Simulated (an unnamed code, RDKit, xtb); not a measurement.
**Isomers of C5H10BCl, a sample narrowed down**

A sample of isomers of C5H10BCl is drawn. Aim: find which of them has the lowest free energy at 298.15 K, then its properties. The sample is small against all isomers, and the most stable one of this formula need not be in it.

Plan: many cheap relaxations first (GFN2-xTB), then density-functional screening, relaxation at B3LYP-D3(BJ)/def2-SVP, vibrations (at GFN2-xTB) and a final energy. The numbers are computed, not measured.

## 1. Drawing up candidates

Isomers were taken from a list of plausible structures; this is a sample, not all of them. That gives 7 candidates.

```tsv
label	SMILES	spin
c198	ClC1CCBCC1	singlet
c345	CC/C=C(/C)BCl	singlet
c429	C=C(BCl)CCC	singlet
c473	BCC/C=C(\C)Cl	singlet
c535	C/C=C\BCCCl	singlet
c551	ClBC1CCCC1	singlet
c685	C=C(Cl)CB(C)C	singlet
```

Candidates are built by distance geometry, with a force field where one applies, in up to four conformers (letters a to d).

**Question.** With final energies at CCSD(T)/def2-SVP + MP2/def2-TZVPP - MP2/def2-SVP, which structure will this search put lowest in free energy, and by what margin?

| quantity | value |
| --- | --- |
| lowest structure found | ClBC1CCCC1, singlet |
| next finalist | CC/C=C(/C)BCl, singlet, 5.0 kcal/mol higher in G |
| share at equilibrium, among the finalists | 100.0 % |

`ClBC1CCCC1` comes out lowest. Among the finalists first place is clear (5.0 kcal/mol); structures outside the list aren't covered. GFN2-xTB, HF/STO-3G, r2SCAN-D4/def2-SVP, B3LYP-D3(BJ)/def2-SVP, HF/def2-SVP and MP2/def2-SVP already put its bonding pattern lowest among the structures in one piece. 5 minima inside the window were never screened. Lowest found is not proven lowest: the search is finite, and each finalist counts with one conformer. Only 7 drawn patterns were tried, so whole families of isomers are missing, and the result ranks this sample alone. The lowest isomer need not be the one that is made and kept in a bottle, which depends on barriers.

One program was a development build of the unnamed code.
